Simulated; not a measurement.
# CsPbCl3: substituted relatives

Aim: put other elements on the sites of CsPbCl3 (Cl → F, Pb → C), relax each crystal within the symmetry of the start, and see how size, gap and stability follow.

Program: an electronic-structure code. Level of theory: DFT PBE, scalar-relativistic, plane waves, PAW. These are calculated values, not measurements.

## (1) The system as given

Symmetry: Pm-3m, No. 221, cubic system. The conventional cell has a = 5.680 Å, b = 5.680 Å, c = 5.680 Å, α = 90.00°, β = 90.00°, γ = 90.00°. Cs (site symmetry m-3m) is surrounded by 12 Cl at 4.02 Å. Pb (site symmetry m-3m) is surrounded by 6 Cl at 2.84 Å. Cl (site symmetry 4/mmm) is surrounded by 2 Pb at 2.84 Å and 4 Cs at 4.02 Å.

Structure file:

```cif
data_structure
_symmetry_space_group_name_H-M 'P 1'
_symmetry_Int_Tables_number 1
_cell_length_a 5.6798
_cell_length_b 5.6798
_cell_length_c 5.6798
_cell_angle_alpha 90.000
_cell_angle_beta 90.000
_cell_angle_gamma 90.000
_cell_volume 183.24
loop_
_atom_site_label
_atom_site_type_symbol
_atom_site_fract_x
_atom_site_fract_y
_atom_site_fract_z
_atom_site_occupancy
Cs1 Cs 0.00000 0.00000 0.00000 1
Pb1 Pb 0.50000 0.50000 0.50000 1
Cl1 Cl 0.00000 0.50000 0.50000 1
Cl2 Cl 0.50000 0.00000 0.50000 1
Cl3 Cl 0.50000 0.50000 0.00000 1
```

Source of the structure: the Materials Project (structure only).

(A quick probe on a coarse mesh, which set the mesh and smearing, is not shown.)

## (3) Full relaxation

Input file input.yaml:

```yaml
crystal:
  lattice:
    - [5.67984477, 0.0, 0.0]
    - [0.0, 5.67984477, 0.0]
    - [0.0, 0.0, 5.67984477]
  atoms:
    - { symbol: Cs, position: [0.0, 0.0, 0.0] }
    - { symbol: Pb, position: [0.5, 0.5, 0.5] }
    - { symbol: Cl, position: [0.0, 0.5, 0.5] }
    - { symbol: Cl, position: [0.5, 0.0, 0.5] }
    - { symbol: Cl, position: [0.5, 0.5, 0.0] }
basis:
  ecutwfc: 420
kpoints:
  mp_grid: { grid: [6, 6, 6] }
hamiltonian:
  xc: pbe
scf:
  occupations: { method: gaussian, width: 0.02 }
output:
  forces: true
  stress: true
  eigenvalues: true
relax:
  adjacent_minimum: "off"
  f_tol: 0.005
  max_steps: 80
  cell: { stress_tol: 0.05 }
```

The run is started by

```console
> dft run input.yaml --threads 1 --pin off --max-ram 2560MiB --backend cpu --events-out ev --progress --plain --runs-dir out
```

The session goes on with these runs: band edges over the zone; probe: one point at the start (CsCF3); a loose first relaxation (CsCF3); relaxing cell and atoms (CsCF3); band edges over the zone (CsCF3).

Before running it: what results should come out? Wanted: relaxed cell; volume; formation energy; Cl → F, Pb → C.

As calculated:

| quantity | value |
| --- | --- |
| relaxed cell | a = 5.734 Å, b = 5.734 Å, c = 5.734 Å, α = 90.00°, β = 90.00°, γ = 90.00° |
| space group (0.01 Å) | Pm-3m (No. 221) |
| volume | 37.71 Å³/atom |
| formation energy (elements from runs with the same settings, not shown) | -1.57 eV/atom |
| Cl → F, Pb → C (CsCF3) | 14.57 Å³/atom, gap 0.68 eV, ΔH_f -0.67 eV/atom |

What this shows: Relaxation raised the volume by 2.9 %. Cl → F, Pb → C changes the volume per atom by -61.4 %. Both keep a gap; it moves in CsCF3, from 2.21 to 0.68 eV. CsPbCl3 has the lowest formation energy in this structure (-1.57 eV/atom). A negative value alone does not show stability: other structures and competing compounds were not computed. Spin-orbit coupling is left out, which matters for the bands of Pb.

Run times: 7 timed runs behind this (inputs of 5 atoms) took 1.2 to 19 s of wall time each (median 9.4 s), on one thread of Arm Neoverse V2. For example: PBE single point (2 runs), 1.2 to 2.7 s each; PBE cell relaxation (3 runs), 9.4 to 19 s each. Each time covers all that its run computed. The hosts were shared, and the program was a development build.
